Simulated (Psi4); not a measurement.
# GaCNCl2 (SMILES N#[C][Ga]([Cl])[Cl]): BP86/def2-SVP (sweep point 4)

Aim: the vertical singlet–triplet gap of GaCNCl2 at BP86/def2-SVP (sweep point 4), from 2 runs. Input form: a Python script.

The results are computed with Psi4 1.11.

5 further runs of the same task are left out: 1 that didn't finish, 4 set aside as unsound or not needed.

## 1. Starting point

GaCNCl2: 5 atoms, total charge 0, spin state singlet. SMILES: `N#[C][Ga]([Cl])[Cl]`. The shape is that of a PBE0-D4/def2-TZVP optimisation.

Bond lengths: N1–C2 1.152 Å, C2–Ga3 1.918 Å, Ga3–Cl4 2.106 Å, Ga3–Cl5 2.106 Å. Angles: N1–C2–Ga3 180.0°, C2–Ga3–Cl4 119.8°, C2–Ga3–Cl5 119.8°, Cl4–Ga3–Cl5 120.5°.

## 2. The energy at BP86/def2-SVP (sweep point 4)

Contents of job.py:

```python
import psi4

psi4.set_memory(1600000000)
psi4.set_num_threads(1)
psi4.core.set_output_file('output.dat', False)

m = psi4.geometry("""
0 1
N      1.71889488    -2.49084800     3.61693580
C      0.93257984    -1.35115418     1.93734722
Ga    -0.37681139     0.54556393    -0.86114819
Cl    -3.27961969    -0.99437389    -3.10519797
Cl     1.09925369     4.15172830    -1.66636050
units au
symmetry c1
""")

psi4.set_options({
    'basis': 'def2-SVP',
    'puream': True,
    'scf_type': 'pk',
    'dft_radial_points': 50,
    'dft_spherical_points': 194,
})

E, wfn = psi4.energy("bp86", return_wfn=True)
print('E =', round(E, 9))
```

The run is started by

```console
$ python job.py
```

output.dat:

```text
[...]
  Running in c1 symmetry.
[...]
  Nuclear repulsion =  473.692743329107657
[...]
  Multiplicity = 1
[...]
  Nalpha       = 39
  Nbeta        = 39
[...]
    Number of basis functions: 96
[...]
   @RKS iter   1: -2935.67902274511152   -9.92183e-01   2.86479e-02 ADIIS/DIIS
[...]
   @RKS iter  12: -2937.94720305730834   -1.22118e-08   2.73337e-07 DIIS
[...]
    Orbital Energies [Eh]
    ---------------------
    Doubly Occupied:
       1A   -371.110454     2A   -100.727400     3A   -100.727385
       4A    -45.427760     5A    -40.284986     6A    -40.281331
       7A    -40.281070     8A    -14.040086     9A     -9.959769
      10A     -9.211819    11A     -9.211802    12A     -7.039774
      13A     -7.039758    14A     -7.033370    15A     -7.033349
      16A     -7.032006    17A     -7.031986    18A     -5.360233
      19A     -3.693866    20A     -3.686226    21A     -3.684396
      22A     -0.842048    23A     -0.838418    24A     -0.835377
      25A     -0.824522    26A     -0.823460    27A     -0.822845
      28A     -0.765317    29A     -0.750983    30A     -0.506064
      31A     -0.407200    32A     -0.376091    33A     -0.344212
      34A     -0.332555    35A     -0.332071    36A     -0.326958
[...]
  @RKS Final Energy: -2937.94720305730834
   => Energetics <=
    Nuclear Repulsion Energy =            473.6927433291076568
    One-Electron Energy =               -5021.6075599624000461
    Two-Electron Energy =                1754.1541015663549388
    DFT Exchange-Correlation Energy =    -144.1864879903708641
    Empirical Dispersion Energy =           0.0000000000000000
    VV10 Nonlocal Energy =                  0.0000000000000000
    Total Energy =                      -2937.9472030573083430
[...]
 Multipole Moments:
 ------------------------------------------------------------------------------------
     Multipole            Electronic (a.u.)      Nuclear  (a.u.)        Total (a.u.)
 ------------------------------------------------------------------------------------
 L = 1.  Multiply by 2.5417464519 to convert [e a0] to [Debye]
 Dipole X            :         -0.8303892            0.5579860           -0.2724032
 Dipole Y            :          1.2037480           -0.8087440            0.3950039
 Dipole Z            :         -1.7743128            1.1922141           -0.5820987
 Magnitude           :                                                    0.7543676
[...]
```

On the terminal:

```text
E = -2937.947203057
```

It took 4.5 s on 1 thread of AMD EPYC 7R43 (Zen 3), shared host; peak memory 0.46 GiB.

## 3. The triplet, same level

Contents of calc.py:

```python
import psi4

psi4.set_memory(1600000000)
psi4.set_num_threads(1)
psi4.core.set_output_file('psi4.out', False)

m = psi4.geometry("""
0 3
N      1.71889488    -2.49084800     3.61693580
C      0.93257984    -1.35115418     1.93734722
Ga    -0.37681139     0.54556393    -0.86114819
Cl    -3.27961969    -0.99437389    -3.10519797
Cl     1.09925369     4.15172830    -1.66636050
units bohr
symmetry c1
""")

psi4.set_options({
    'reference': 'uks',
    'puream': True,
    'scf_type': 'pk',
    'dft_radial_points': 50,
    'dft_spherical_points': 194,
    'maxiter': 100,
})

e, wfn = psi4.energy('bp86/def2-SVP', molecule=m, return_wfn=True)
print(f'total energy {e:.8f} hartree = {e * 27.211386:.5f} eV')
```

The run is started by

```console
$ python calc.py
```

psi4.out:

```text
[...]
  Running in c1 symmetry.
[...]
  Nuclear repulsion =  473.692743329107657
[...]
  Multiplicity = 3
[...]
  Nalpha       = 40
  Nbeta        = 38
[...]
    Number of basis functions: 96
[...]
   @UKS iter   1: -2935.19041593795464   -5.03576e-01   2.93732e-02 DIIS/ADIIS
[...]
   @UKS iter  30: -2937.75804709691784   -7.69378e-08   1.48446e-07 DIIS
[...]
   @S^2 Observed:                2.003863243E+00
[...]
    Orbital Energies [Eh]
    ---------------------
    Alpha Occupied:
       1A   -371.084075     2A   -100.751590     3A   -100.751586
       4A    -45.402721     5A    -40.257707     6A    -40.257371
       7A    -40.257107     8A    -14.060464     9A     -9.984299
      10A     -9.235679    11A     -9.235673    12A     -7.063976
      13A     -7.063972    14A     -7.059133    15A     -7.059116
      16A     -7.054727    17A     -7.054716    18A     -5.333705
      19A     -3.663202    20A     -3.661239    21A     -3.660347
      22A     -0.858069    23A     -0.827172    24A     -0.825591
      25A     -0.801251    26A     -0.796249    27A     -0.794349
      28A     -0.770746    29A     -0.762077    30A     -0.507824
      31A     -0.421107    32A     -0.391701    33A     -0.372863
      34A     -0.354273    35A     -0.345771    36A     -0.342130
[...]
  @UKS Final Energy: -2937.75804709691784
   => Energetics <=
    Nuclear Repulsion Energy =            473.6927433291076568
    One-Electron Energy =               -5021.3835232125857146
    Two-Electron Energy =                1754.0497138607083798
    DFT Exchange-Correlation Energy =    -144.1169810741481001
    Empirical Dispersion Energy =           0.0000000000000000
    VV10 Nonlocal Energy =                  0.0000000000000000
    Total Energy =                      -2937.7580470969178350
[...]
 Multipole Moments:
 ------------------------------------------------------------------------------------
     Multipole            Electronic (a.u.)      Nuclear  (a.u.)        Total (a.u.)
 ------------------------------------------------------------------------------------
 L = 1.  Multiply by 2.5417464519 to convert [e a0] to [Debye]
 Dipole X            :         -0.8576012            0.5579860           -0.2996152
 Dipole Y            :          1.2432120           -0.8087440            0.4344679
 Dipole Z            :         -1.8322690            1.1922141           -0.6400548
 Magnitude           :                                                    0.8295793
[...]
```

Standard output:

```text
total energy -2937.75804710 hartree = -79940.46819 eV
```

Run time: 8.4 s. Hardware: 1 thread of AMD EPYC 7R43 (Zen 3), shared host; peak memory 0.46 GiB.

## 4. Summary of results

At BP86/def2-SVP (sweep point 4):

| quantity | value |
| --- | --- |
| singlet: total energy | -2937.94720 Eh |
| singlet: dipole moment | 1.92 D |
| singlet: HOMO energy | -8.32 eV |
| singlet: LUMO energy | -3.32 eV |
| singlet: HOMO–LUMO gap | 5.01 eV |
| triplet: total energy | -2937.75805 Eh |
| triplet: dipole moment | 2.11 D |
| triplet: HOMO energy (highest over α and β) | -3.46 eV |
| triplet: ⟨S²⟩ | 2.004 |
| vertical energy of the triplet above the singlet | 5.147 eV |

In words: At this shape the triplet lies 5.15 eV (497 kJ/mol) above the singlet.
